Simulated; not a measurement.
# LiMn: one candidate structure, part 3 of 4

Aim: relax LiMn from this start, CuPt (L1_1) type (R-3m, No. 166), and see where it ends.

DFT PBE, scalar-relativistic, plane waves, PAW. The steps go on from the part before.

**5. The relaxation (candidate A)**

Contents of input.yaml:

```yaml
crystal:
  lattice:
    - [1.2134177392, 0.7005670584, 4.5963777563]
    - [-1.2134177392, 0.7005670584, 4.5963777563]
    - [0.0, -1.4011341168, 4.5963777563]
  atoms:
    - { symbol: Li, position: [0.0, 0.0, 0.0] }
    - { symbol: Mn, position: [0.5, 0.5, 0.5], spin: 0.83 }
basis:
  ecutwfc: 420
kpoints:
  mp_grid: { grid: [24, 24, 24] }
hamiltonian:
  xc: pbe
scf:
  occupations: { method: gaussian, width: 0.1 }
output:
  forces: true
  stress: true
  eigenvalues: true
  populations: true
  write_density: true
  write_potential: true
  elf: true
  volumetric_format: npy
magnetization:
  spin_polarized: true
relax:
  adjacent_minimum: "off"
  f_tol: 0.01
  max_steps: 80
  cell: { stress_tol: 0.05 }
```

The run is started by

```bash
$ dft run input.yaml --threads 1 --pin off --max-ram 2560MiB --backend cpu --events-out ev --progress --plain --runs-dir out
```

The log of the run:

```text
Warning: RAYON_NUM_THREADS=1 ignored (pool sized by the plan → 1); use --threads N
basis.fft_grid_basis auto: the FFT boxes are laid along the combinations [[1, -1, 0], [0, 1, 0], [0, -1, 1]] of the cell's own vectors, 2.427, 4.805 and 2.427 Å long. The dense box has 18×36×18 points. Along the cell's own vectors, as sized, it would have 36×36×36, 4.00 times as many. Of the 12 symmetry operations that the crystal satisfies within crystal.symmetry.tolerance (time reversal apart; of a slab, those that keep its plane) the dense box along the cell's own vectors carries 12, and the one as laid loses 8 of those. basis.fft_grid_basis: typed keeps the cell's own vectors: state it where this run's energies or levels are differenced outside the engine with another run's, or held beside a run that keeps those vectors. Those combinations have planes normal to reciprocal vector 3, as the cell's own vectors have. Each planar average written beside output.write_density, output.write_potential has a row for each plane of the box: 18. The volumetric files lie along those combinations, not along the cell's own vectors: a cube or XSF file states them, and fields.json those of NumPy files.
[... 9 set-up lines as earlier in the session ...]
Crystal: 2 atoms, lattice volume = 23.444 Å³
Basis set: ecut = 420 eV, 435 PW (Γ), FFT grids on a1−a2, a2, −a2+a3, exchange–correlation on 36×72×36 points (8 copies of the dense FFT grid, shifted against one another)
Bands: 14, of which v1, the nominal top of the filled ones, is band 9 counted from 1 (8 counted from 0)
[... 2 set-up lines as earlier in the session ...]
Magnetic group: BNS 166.97 (UNI 1327), of the structure as read, at distance tolerance 2.9e-5 Å
k-points: 1313 of 13824
[... 6 set-up lines as earlier in the session ...]
Starting moments: Σ|m| = 0.83 μB on 1 of 2 sites
[... 2 set-up lines as earlier in the session ...]
SCF iter   1: F=—  HF=-4103.439478 eV  |F-HF|=—  |Δ(HF+E_count)|=         —  Δρ=7.31e-2 (↑7.31e-2 ↓5.95e-2)  dr2=3.09e0  dr2_m=3.30e-2  M=0.700 μB ∫|m|=0.753 μB  β_m=0.30  ethr=3.10e-3  ⟨swp⟩=3.3  Hψ=161517  notcnv=0
Mixer restart at iter 1: flushing history
preconditioner: auto → none  [metal: Δε(μ)=0.002 eV  Ē_g=7.026 eV  σ=0.100 eV  W_gap=0.01  n_scr=2 (ndim 8)  ℏωp=21.7 eV  f_vac=0.000  D(μ)=1.60/eV (n_scr^D=22)  sad-step TF]
SCF iter   2: F=—  HF=-4102.120022 eV  |F-HF|=—  |Δ(HF+E_count)|=    1.32e0  Δρ=2.19e-2 (↑2.19e-2 ↓2.03e-2)  dr2=2.25e-1  dr2_m=1.76e-2  M=0.745 μB ∫|m|=0.797 μB  β_m=0.34  ethr=3.10e-3  ⟨swp⟩=3.0  Hψ=86932  notcnv=0  defer=1417
SCF iter   3: F=—  HF=-4102.280790 eV  |F-HF|=—  |Δ(HF+E_count)|=         —  Δρ=1.19e-2 (↑1.19e-2 ↓1.07e-2)  dr2=4.25e-2  dr2_m=5.73e-3  M=0.700 μB ∫|m|=0.763 μB  β_m=0.34  ethr=1.25e-3  ⟨swp⟩=2.0  Hψ=48477  notcnv=0  defer=1417
Mixer restart at iter 3: flushing history
SCF iter   4: F=—  HF=-4102.480482 eV  |F-HF|=—  |Δ(HF+E_count)|=   2.00e-1  Δρ=8.72e-3 (↑7.52e-3 ↓8.72e-3)  dr2=1.23e-2  dr2_m=4.91e-3  M=0.657 μB ∫|m|=0.728 μB  β_m=0.57  ethr=2.36e-4  ⟨swp⟩=2.2  Hψ=64853  notcnv=0  defer=1410
SCF iter   5: F=—  HF=-4102.697600 eV  |F-HF|=—  |Δ(HF+E_count)|=   2.17e-1  Δρ=6.52e-3 (↑4.47e-3 ↓6.52e-3)  dr2=3.20e-2  dr2_m=4.15e-4  M=0.629 μB ∫|m|=0.709 μB  β_m=0.78  ethr=6.85e-5  ⟨swp⟩=2.1  Hψ=75478  notcnv=0  defer=1184
SCF iter   6: F=—  HF=-4102.758407 eV  |F-HF|=—  |Δ(HF+E_count)|=   6.08e-2  Δρ=1.79e-2 (↑1.79e-2 ↓3.50e-3)  dr2=9.39e-2  dr2_m=1.46e-2  M=0.503 μB ∫|m|=0.590 μB  β_m=0.58  ethr=6.85e-5  ⟨swp⟩=2.7  Hψ=79726  notcnv=0  defer=1154  recentre
SCF iter   7: F=—  HF=-4102.740259 eV  |F-HF|=—  |Δ(HF+E_count)|=   1.81e-2  Δρ=2.71e-3 (↑9.19e-4 ↓2.71e-3)  dr2=8.91e-4  dr2_m=6.03e-4  M=0.564 μB ∫|m|=0.650 μB  β_m=0.56  ethr=6.85e-5  ⟨swp⟩=2.0  Hψ=83836  notcnv=0  defer=1115
SCF iter   8: F=—  HF=-4102.740243 eV  |F-HF|=—  |Δ(HF+E_count)|=   1.66e-5  Δρ=2.93e-3 (↑2.93e-3 ↓7.26e-4)  dr2=1.71e-3  dr2_m=6.60e-4  M=0.539 μB ∫|m|=0.624 μB  β_m=0.56  ethr=4.95e-6  ⟨swp⟩=2.0  Hψ=69785  notcnv=0  defer=1064
SCF iter   9: F=—  HF=-4102.740170 eV  |F-HF|=—  |Δ(HF+E_count)|=   7.26e-5  Δρ=8.90e-4 (↑8.90e-4 ↓7.76e-4)  dr2=6.25e-4  dr2_m=2.23e-6  M=0.527 μB ∫|m|=0.607 μB  β_m=0.58  ethr=4.95e-6  ⟨swp⟩=1.5  Hψ=40143  notcnv=0  defer=1065
SCF iter  10: F=—  HF=-4102.740550 eV  |F-HF|=—  |Δ(HF+E_count)|=   3.80e-4  Δρ=1.93e-4 (↑1.93e-4 ↓3.63e-5)  dr2=8.73e-6  dr2_m=2.22e-6  M=0.535 μB ∫|m|=0.616 μB  β_m=0.79  ethr=3.47e-6  ⟨swp⟩=2.0  Hψ=45345  notcnv=0  defer=1075
SCF iter  11: F=—  HF=-4102.740563 eV  |F-HF|=—  |Δ(HF+E_count)|=   1.27e-5  Δρ=1.08e-4 (↑1.08e-4 ↓3.41e-5)  dr2=1.57e-6  dr2_m=1.05e-6  M=0.534 μB ∫|m|=0.614 μB  β_m=0.89  ethr=4.85e-8  ⟨swp⟩=2.2  Hψ=49158  notcnv=0  defer=1074
SCF iter  12: F=—  HF=-4102.740564 eV  |F-HF|=—  |Δ(HF+E_count)|=   8.21e-7  Δρ=4.33e-5 (↑4.33e-5 ↓2.67e-5)  dr2=1.10e-7  dr2_m=2.57e-7  M=0.533 μB ∫|m|=0.612 μB  β_m=0.90  ethr=8.71e-9  ⟨swp⟩=2.1  Hψ=51625  notcnv=0  defer=1076
SCF iter  13: F=—  HF=-4102.740564 eV  |F-HF|=—  |Δ(HF+E_count)|=  7.33e-10  Δρ=1.33e-5 (↑1.33e-5 ↓4.18e-6)  dr2=3.34e-8  dr2_m=1.44e-8  M=0.533 μB ∫|m|=0.613 μB  β_m=0.95  ethr=6.09e-10  ⟨swp⟩=1.6  Hψ=43276  notcnv=0  defer=1076
SCF iter  14: F=—  HF=-4102.740564 eV  |F-HF|=—  |Δ(HF+E_count)|=  9.44e-10  Δρ=1.05e-6 (↑1.05e-6 ↓4.25e-7)  dr2=4.75e-10  dr2_m=3.13e-11  M=0.533 μB ∫|m|=0.613 μB  β_m=0.98  ethr=1.86e-10  ⟨swp⟩=1.5  Hψ=40789  notcnv=0  defer=1076
SCF iter  15: F=-4102.740564 eV  HF=-4102.740564 eV  |F-HF|=1.46e-11  |Δ(HF+E_count)|=  3.82e-11  Δρ=1.61e-7 (↑1.61e-7 ↓1.04e-7)  dr2=1.61e-11  dr2_m=3.68e-13  M=0.533 μB ∫|m|=0.613 μB  ethr=2.64e-12  ⟨swp⟩=5.4  Hψ=170367  notcnv=0
SCF 1 converged in 15 iterations: F = -4102.740564 eV  dr2 = 1.61e-11
relax step   1: F+E_penalty+E_count = -4102.74056391 eV  Δ(F+E_penalty+E_count) = +0.000e0 eV  max|allowed force component| = 3.208e-29 eV/Å  Δτ_max = 0.0000 Å  P = -0.568 GPa  Ω = 23.444 Å³  (15 SCF iters, accepted)
Crystal: 2 atoms, lattice volume = 23.358 Å³
Initial density: handed on by an earlier stage of this run
Starting moments: Σ|m| = 0.83 μB on 1 of 2 sites; this step starts from the density that it was given
Initial wavefunctions: those handed on with the density
iter 1 solved again at ethr=9.69e-7 eV; its pass at ethr=3.10e-3 eV (dr2=1.74e-4 eV) is discarded
SCF iter   1: F=—  HF=-4102.740807 eV  |F-HF|=—  |Δ(HF+E_count)|=         —  Δρ=1.08e-3 (↑1.08e-3 ↓2.87e-4)  dr2=1.70e-4  dr2_m=9.07e-5  M=0.526 μB ∫|m|=0.605 μB  β_m=0.65  ethr=9.69e-7  ⟨swp⟩=2.2  Hψ=202474  notcnv=0
preconditioner: auto → none  [metal: Δε(μ)=0.001 eV  Ē_g=6.921 eV  σ=0.100 eV  W_gap=0.01  n_scr=2 (ndim 8)  ℏωp=21.7 eV  f_vac=0.000  D(μ)=1.83/eV (n_scr^D=28)]
SCF iter   2: F=—  HF=-4102.740795 eV  |F-HF|=—  |Δ(HF+E_count)|=   1.21e-5  Δρ=7.03e-4 (↑7.03e-4 ↓5.54e-4)  dr2=3.56e-4  dr2_m=1.77e-6  M=0.530 μB ∫|m|=0.608 μB  β_m=0.32  ethr=9.44e-7  ⟨swp⟩=2.0  Hψ=60583  notcnv=0
SCF iter   3: F=—  HF=-4102.740744 eV  |F-HF|=—  |Δ(HF+E_count)|=   5.13e-5  Δρ=3.50e-4 (↑3.50e-4 ↓3.30e-4)  dr2=1.24e-6  dr2_m=2.40e-5  M=0.526 μB ∫|m|=0.605 μB  β_m=0.29  ethr=9.44e-7  ⟨swp⟩=2.7  Hψ=56884  notcnv=0
SCF iter   4: F=—  HF=-4102.740755 eV  |F-HF|=—  |Δ(HF+E_count)|=   1.14e-5  Δρ=1.86e-4 (↑1.60e-4 ↓1.86e-4)  dr2=1.49e-6  dr2_m=6.21e-6  M=0.525 μB ∫|m|=0.603 μB  β_m=0.56  ethr=6.88e-9  ⟨swp⟩=2.3  Hψ=53871  notcnv=0
SCF iter   5: F=—  HF=-4102.740768 eV  |F-HF|=—  |Δ(HF+E_count)|=   1.25e-5  Δρ=7.33e-5 (↑3.69e-5 ↓7.33e-5)  dr2=3.78e-7  dr2_m=6.19e-7  M=0.523 μB ∫|m|=0.601 μB  β_m=0.62  ethr=6.88e-9  ⟨swp⟩=2.2  Hψ=57496  notcnv=0
SCF iter   6: F=—  HF=-4102.740768 eV  |F-HF|=—  |Δ(HF+E_count)|=   7.26e-7  Δρ=2.20e-5 (↑2.20e-5 ↓1.11e-5)  dr2=2.95e-8  dr2_m=5.53e-8  M=0.522 μB ∫|m|=0.600 μB  β_m=0.68  ethr=2.10e-9  ⟨swp⟩=2.4  Hψ=60314  notcnv=0
iter 7 did not close the SCF: its close was put off for a magnetic moment that had not settled (scf_convergence_deferred on its scf_iter line)
SCF iter   7: F=-4102.740768 eV  HF=-4102.740768 eV  |F-HF|=1.47e-7  |Δ(HF+E_count)|=   1.86e-8  Δρ=1.59e-5 (↑1.59e-5 ↓9.02e-6)  dr2=1.72e-7  dr2_m=2.79e-9  M=0.522 μB ∫|m|=0.600 μB  β_m=0.84  ethr=1.64e-10  ⟨swp⟩=5.0  Hψ=174961  notcnv=0
SCF iter   8: F=-4102.740768 eV  HF=-4102.740768 eV  |F-HF|=6.60e-8  |Δ(HF+E_count)|=   9.74e-9  Δρ=1.03e-5 (↑1.03e-5 ↓6.15e-6)  dr2=7.49e-8  dr2_m=9.79e-10  M=0.522 μB ∫|m|=0.600 μB  ethr=1.64e-10  ⟨swp⟩=4.8  Hψ=166560  notcnv=0
SCF 2 converged in 8 iterations: F = -4102.740768 eV  dr2 = 7.49e-8
relax step   2: F+E_penalty+E_count = -4102.74076820 eV  Δ(F+E_penalty+E_count) = -2.043e-4 eV  max|allowed force component| = 1.430e-28 eV/Å  Δτ_max = 0.0000 Å  P = -0.221 GPa  Ω = 23.358 Å³  energy of the carried Pulay correction = +1.172e-5 eV  (8 SCF iters, dr2 threshold 2.00e-7 eV, accepted)
Crystal: 2 atoms, lattice volume = 23.314 Å³
iter 1 solved again at ethr=4.84e-7 eV; its pass at ethr=3.10e-3 eV (dr2=8.72e-5 eV) is discarded
SCF iter   1: F=—  HF=-4102.740831 eV  |F-HF|=—  |Δ(HF+E_count)|=         —  Δρ=8.02e-4 (↑8.02e-4 ↓2.27e-4)  dr2=8.70e-5  dr2_m=5.05e-5  M=0.517 μB ∫|m|=0.593 μB  β_m=0.65  ethr=4.84e-7  ⟨swp⟩=2.2  Hψ=200378  notcnv=0
preconditioner: auto → none  [metal: Δε(μ)=0.001 eV  Ē_g=6.931 eV  σ=0.100 eV  W_gap=0.01  n_scr=2 (ndim 8)  ℏωp=21.8 eV  f_vac=0.000  D(μ)=1.83/eV (n_scr^D=28)]
SCF iter   2: F=—  HF=-4102.740824 eV  |F-HF|=—  |Δ(HF+E_count)|=   6.93e-6  Δρ=5.14e-4 (↑5.14e-4 ↓4.01e-4)  dr2=1.86e-4  dr2_m=1.08e-6  M=0.519 μB ∫|m|=0.596 μB  β_m=0.33  ethr=4.83e-7  ⟨swp⟩=2.0  Hψ=60686  notcnv=0
SCF iter   3: F=—  HF=-4102.740799 eV  |F-HF|=—  |Δ(HF+E_count)|=   2.51e-5  Δρ=2.37e-4 (↑2.37e-4 ↓2.24e-4)  dr2=6.43e-7  dr2_m=1.10e-5  M=0.517 μB ∫|m|=0.594 μB  β_m=0.34  ethr=4.83e-7  ⟨swp⟩=2.8  Hψ=58385  notcnv=0
SCF iter   4: F=—  HF=-4102.740808 eV  |F-HF|=—  |Δ(HF+E_count)|=   9.00e-6  Δρ=1.27e-4 (↑9.88e-5 ↓1.27e-4)  dr2=1.09e-6  dr2_m=2.64e-6  M=0.516 μB ∫|m|=0.593 μB  β_m=0.57  ethr=3.57e-9  ⟨swp⟩=2.1  Hψ=53876  notcnv=0
SCF iter   5: F=—  HF=-4102.740815 eV  |F-HF|=—  |Δ(HF+E_count)|=   7.22e-6  Δρ=3.99e-5 (↑1.28e-5 ↓3.99e-5)  dr2=2.48e-7  dr2_m=1.19e-7  M=0.515 μB ∫|m|=0.591 μB  β_m=0.61  ethr=3.57e-9  ⟨swp⟩=2.0  Hψ=57880  notcnv=0
SCF iter   6: F=—  HF=-4102.740816 eV  |F-HF|=—  |Δ(HF+E_count)|=   2.93e-7  Δρ=1.47e-5 (↑1.47e-5 ↓9.12e-6)  dr2=1.58e-8  dr2_m=2.71e-8  M=0.515 μB ∫|m|=0.591 μB  β_m=0.81  ethr=1.38e-9  ⟨swp⟩=2.3  Hψ=57221  notcnv=0
SCF iter   7: F=—  HF=-4102.740816 eV  |F-HF|=—  |Δ(HF+E_count)|=   4.19e-8  Δρ=1.98e-5 (↑1.98e-5 ↓1.12e-5)  dr2=2.73e-7  dr2_m=4.90e-9  M=0.515 μB ∫|m|=0.591 μB  β_m=0.90  ethr=8.78e-11  ⟨swp⟩=1.6  Hψ=43946  notcnv=0
SCF iter   8: F=-4102.740816 eV  HF=-4102.740816 eV  |F-HF|=1.21e-7  |Δ(HF+E_count)|=   1.63e-8  Δρ=1.30e-5 (↑1.30e-5 ↓8.86e-6)  dr2=1.37e-7  dr2_m=1.04e-9  M=0.515 μB ∫|m|=0.590 μB  ethr=8.78e-11  ⟨swp⟩=4.9  Hψ=172079  notcnv=0
SCF 3 converged in 8 iterations: F = -4102.740816 eV  dr2 = 1.37e-7
relax step   3: F+E_penalty+E_count = -4102.74081552 eV  Δ(F+E_penalty+E_count) = -4.732e-5 eV  max|allowed force component| = 4.049e-28 eV/Å  Δτ_max = 0.0000 Å  P = +0.014 GPa  Ω = 23.314 Å³  energy of the carried Pulay correction = +1.768e-5 eV  (8 SCF iters, dr2 threshold 2.00e-7 eV, accepted)
[... 11 lines left out ...]
relax step   4: F+E_penalty+E_count = -4102.74081799 eV  Δ(F+E_penalty+E_count) = -2.475e-6 eV  max|allowed force component| = 1.788e-29 eV/Å  Δτ_max = 0.0000 Å  P = +0.004 GPa  Ω = 23.313 Å³  energy of the carried Pulay correction = +1.784e-5 eV  (7 SCF iters, dr2 threshold 9.22e-9 eV, accepted)
Initial wavefunctions: pseudopotential atomic-orbital guess (no wavefunctions were taken with the density)
iter 1 solved again at ethr=2.71e-9 eV; its pass at ethr=3.10e-3 eV (dr2=4.87e-7 eV) is discarded
SCF iter   1: F=—  HF=-4102.740801 eV  |F-HF|=—  |Δ(HF+E_count)|=         —  Δρ=3.68e-6 (↑3.68e-6 ↓3.55e-6)  dr2=5.53e-9  dr2_m=2.75e-10  M=0.515 μB ∫|m|=0.591 μB  β_m=0.65  ethr=2.71e-9  ⟨swp⟩=3.2  Hψ=278304  notcnv=0
SCF iter   2: F=—  HF=-4102.740801 eV  |F-HF|=—  |Δ(HF+E_count)|=  7.19e-10  Δρ=3.39e-6 (↑3.39e-6 ↓1.76e-6)  dr2=5.86e-9  dr2_m=3.05e-10  M=0.515 μB ∫|m|=0.591 μB  β_m=0.37  ethr=3.07e-11  ⟨swp⟩=2.0  Hψ=51802  notcnv=0
SCF iter   3: F=—  HF=-4102.740801 eV  |F-HF|=—  |Δ(HF+E_count)|=  5.00e-10  Δρ=1.31e-6 (↑1.10e-6 ↓1.31e-6)  dr2=2.39e-10  dr2_m=1.75e-11  M=0.515 μB ∫|m|=0.591 μB  β_m=0.46  ethr=3.07e-11  ⟨swp⟩=2.0  Hψ=45597  notcnv=0
SCF iter   4: F=—  HF=-4102.740801 eV  |F-HF|=—  |Δ(HF+E_count)|=   1.18e-9  Δρ=4.31e-7 (↑4.02e-7 ↓4.31e-7)  dr2=1.11e-10  dr2_m=9.06e-13  M=0.515 μB ∫|m|=0.591 μB  β_m=0.50  ethr=1.33e-12  ⟨swp⟩=2.5  Hψ=60375  notcnv=0
SCF iter   5: F=—  HF=-4102.740801 eV  |F-HF|=—  |Δ(HF+E_count)|=  5.12e-10  Δρ=3.21e-7 (↑3.21e-7 ↓2.50e-7)  dr2=8.31e-11  dr2_m=8.16e-13  M=0.515 μB ∫|m|=0.591 μB  β_m=0.75  ethr=1.00e-12  ⟨swp⟩=2.2  Hψ=44537  notcnv=0
SCF iter   6: F=—  HF=-4102.740801 eV  |F-HF|=—  |Δ(HF+E_count)|=  5.33e-10  Δρ=1.95e-7 (↑1.95e-7 ↓7.59e-8)  dr2=2.03e-11  dr2_m=9.19e-13  M=0.515 μB ∫|m|=0.591 μB  β_m=0.88  ethr=1.00e-12  ⟨swp⟩=2.1  Hψ=48716  notcnv=0
SCF iter   7: F=—  HF=-4102.740801 eV  |F-HF|=—  |Δ(HF+E_count)|=  5.09e-11  Δρ=3.44e-8 (↑3.24e-8 ↓3.44e-8)  dr2=1.07e-12  dr2_m=9.68e-15  M=0.515 μB ∫|m|=0.591 μB  β_m=0.87  ethr=1.00e-12  ⟨swp⟩=1.4  Hψ=39745  notcnv=0
SCF iter   8: F=-4102.740801 eV  HF=-4102.740801 eV  |F-HF|=9.09e-13  |Δ(HF+E_count)|=    0.00e0  Δρ=4.15e-8 (↑4.15e-8 ↓2.19e-8)  dr2=1.14e-12  dr2_m=3.38e-14  M=0.515 μB ∫|m|=0.591 μB  ethr=1.00e-12  ⟨swp⟩=3.3  Hψ=132677  notcnv=0
SCF 5 converged in 8 iterations: F = -4102.740801 eV  dr2 = 1.14e-12
relax step   5: F+E_penalty+E_count = -4102.74080080 eV  Δ(F+E_penalty+E_count) = +1.719e-5 eV  max|allowed force component| = 1.578e-29 eV/Å  Δτ_max = 0.0000 Å  P = +0.004 GPa  Ω = 23.313 Å³  stress off target by 8.89e-3 GPa  SCF on the basis re-selected at this cell (its energy is not comparable with the rows above)  (8 SCF iters)
basis re-selected at this cell: Δ(F+E_penalty+E_count) = +1.719e-5 eV, ΔP = +0.000 GPa vs the last step (what re-selecting the basis moved, of the pressure what is left beyond the Pulay correction that the steps carried, after the strain that the cell walked since its last selection, with what the two solves' SCF thresholds leave and, on support functions, any second-order correction that the steps lacked; it is no measure of the basis error at this ecutwfc). This SCF's stress stands 8.89e-3 GPa from its target on what of the cell is left free (relax.cell.stress_tol is 5.00e-2 GPa) and its largest allowed force component is 1.58e-29 eV/Å (relax.f_tol is 1.00e-2 eV/Å): within both
SCF converged after 8 iterations
Magnetization: 0.5150 μB (9.2575 up, 8.7425 down)
Absolute magnetization: 0.5910 μB (∫|ρ↑−ρ↓|, with the PAW one-centre terms)
Spin contamination: 0.0096 ħ² per cell (⟨S²⟩ above its minimum at these occupations)
Per-site moments (μB) at R_I (Å): [(-0.01982751048938019, 0.9991221040381641), (0.5181846559460767, 0.9991221040381641)]
Free energy (F): -4102.740801 eV
Harris-Foulkes:  -4102.740801 eV  (|F-HF|=9.09e-13)
Internal energy: -4102.731628 eV  (E = F + TS)
E sigma→0 (E₀):  -4102.736214 eV
Entropy (-TS):   -0.009173 eV (-4.587 meV/atom)
Fermi energy:    10.643822 eV
--- Per-component energies (eV) ---
  E_band       = -358.653881
  E_kinetic    = 329.791439
  E_local      = -2671.623799  (includes V_loc(G=0)·N_el)
  E_nonlocal   = 205.701108
  E_hartree    = 1123.103005
  E_xc         = -125.587283
  E_vxc        = -160.941257  (∫ρ·V_xc dr)
  E_paw        = -1318.684182  (= ΣΔE_a)
  E_vpaw       = -307.787440  (= ΣTr[D̂ρ^β])
  E_aug_tail   = -0.000013  (compensation charges beyond the density's cutoff)
  E_ewald      = -1645.431903
  E_smearing   = -0.009173  (= −TS)
  E_closure    = 0.000000  (closes the sum)
  Σ components = -4102.740801   (vs F -4102.740801, Δ=0.00e0)
--- Forces (eV/Å), atoms counted from 1 ---
  atom   1  Li    -0.00000000     0.00000000    -0.00000000
  atom   2  Mn     0.00000000     0.00000000    -0.00000000
  max |Σ_I F_I| component: 3.58e-29 eV/Å
--- Stress (GPa, compression-positive) ---
        0.001440      -0.000000       0.000000
       -0.000000       0.001440      -0.000000
        0.000000       0.000000       0.008890
  P = ⅓ Tr σ = 0.0039 GPa (0.039 kbar)
--- Band table (eV; the first three rows and the last of 2626) ---
  k-point 0 ↑: bands = ["-68.7104", "-37.5025", "-37.0089", "-37.0089", "-34.8124", "4.3021", "7.7211", "9.5276", "9.8123", "9.8123", "11.5451", "11.5451", "16.0392", "29.1441"]
  k-point 1 ↑: bands = ["-68.7082", "-37.5007", "-37.0212", "-37.0117", "-34.8100", "4.3669", "7.7523", "9.4792", "9.7777", "9.8533", "11.5350", "11.6224", "16.0473", "29.1970"]
  k-point 2 ↑: bands = ["-68.7016", "-37.4955", "-37.0573", "-37.0200", "-34.8030", "4.5585", "7.8434", "9.3515", "9.6801", "9.9749", "11.5057", "11.8386", "16.0732", "29.3436"]
  k-point 1312 ↓: bands = ["-68.1361", "-36.8185", "-36.5040", "-36.5040", "-34.8289", "4.7010", "7.7242", "8.8824", "10.2369", "10.2369", "12.0499", "12.0499", "20.6838", "21.7558"]
--- Relaxed structure (4 steps of the walk, 4 accepted, 1 SCFs on fresh bases) ---
  F+E_penalty+E_count = -4102.74080080 eV   max|allowed force component| = 1.578e-29 eV/Å   (the final SCF, on the basis selected at the relaxed cell)
  cell:  # Å, volume = 23.3129 Å³
    - [1.2110570958038354, 0.6992041402663511, 4.5885537606210445]
    - [-1.2110570958038354, 0.6992041402663511, 4.5885537606210445]
    - [-6.560842627363542e-33, -1.3984082805327023, 4.5885537606210445]
  atoms:
    - { symbol: Li, position: [5.67408612038138e-36, -1.519917469234761e-35, 9.197736720393496e-36] }
    - { symbol: Mn, position: [0.5, 0.5, 0.5] }
--- Löwdin populations: 2 sites ---
  site symbol       q [e]    m [muB]
     0     Li      2.6362    -0.0316
     1     Mn     15.0698     0.5630
  spilling = 0.016333 (of n_electrons = 18.000000)
```

Run time: 3.3 min. Hardware: 1 thread of Intel Xeon 6975P-C (Granite Rapids), shared host; peak memory 1.1 GiB.

The steps of the relaxation:

```csv
step,energy from step 1 (eV/cell),largest force component (eV/Å),pressure (GPa),volume (Å³)
1,0.0000,0.0000,-0.57,23.44
2,-0.0002,0.0000,-0.22,23.36
3,-0.0003,0.0000,0.01,23.31
4,-0.0003,0.0000,0.00,23.31
5,-0.0002,0.0000,0.00,23.31
```

Step 1 is the start. Step 5 repeats the geometry before it on a plane-wave basis chosen anew for that cell, so its energy need not be comparable with the rows above.

Lengths and angles in the start's conventional setting:

|  | before | after | change |
| --- | --- | --- | --- |
| a (Å) | 2.427 | 2.422 | -0.2 % |
| b (Å) | 2.427 | 2.422 | -0.2 % |
| c (Å) | 13.789 | 13.766 | -0.2 % |
| volume (Å³/atom) | 11.72 | 11.66 | -0.6 % |
| shortest distance (Å) | 2.427 | 2.422 | -0.2 % |
| space group (0.01 Å) | R-3m | R-3m | same |

The run keeps the 12 symmetry operations of the start, so it could not have lowered the symmetry.

Per atom:

```
atom  moment in the atom's sphere (μB)  Löwdin electrons
 Li1                             -0.02              2.64
 Mn2                              0.52             15.07
```

The Löwdin counts miss 0.29 of the 18 electrons, which the atomic orbitals do not span, so they are no charges.

The maps below are laid out on this run's own conventional cell (a, b, c = 2.422, 2.422, 13.766 Å).

Density in a lattice plane of the grid's cell (edges 2.42 and 13.77 Å, at 0.000 of the third edge), which holds Li and Mn.

Ten even steps from '0' (0.08 e/Å³) to '9' (26.95 e/Å³):
```
000000
000000
000000
000000
000000
000000
000000
000000
100000
940004
100000
000000
000000
000000
000000
000000
000000
000000
000000
300000
```
Columns run along the first of these edges and rows up along the second, over one cell in 6 and 20 even steps from the bottom left corner. Atoms in the plane (fractional): Li at (0.00, 0.00), Mn at (0.00, 0.50).

ELF in the same plane.

Ten even steps from '0' (0.02) to '9' (0.96):
```
002420
542124
422322
421112
553335
430003
310001
444444
521312
972227
521312
444444
310001
430003
553335
421112
422322
542124
002420
980108
```
Columns run along the first of these edges and rows up along the second, over one cell in 6 and 20 even steps from the bottom left corner. Atoms in the plane (fractional): Li at (0.00, 0.00), Mn at (0.00, 0.50).

Both are smooth fields of the valence electrons: close to the nuclei they are not physical.

Spin density (up less down) in a lattice plane of the grid's cell (edges 2.42 and 13.77 Å, at 0.000 of the third edge), which holds Li and Mn.

Ten even steps from ' ' (-0.01 e/Å³) to '@' (1.05 e/Å³):
```
            
            
            
            
            
            
            
            
::          
@@--      --
::          
            
            
            
            
            
            
            
            
            
```
Columns run along the first of these edges and rows up along the second, over one cell in 6 and 20 even steps from the bottom left corner. Atoms in the plane (fractional): Li at (0.00, 0.00), Mn at (0.00, 0.50).

Outside the cores ELF peaks at 0.57 between the atoms, 1.7 Å from Li.

(Part 3 of 4 ends here.)
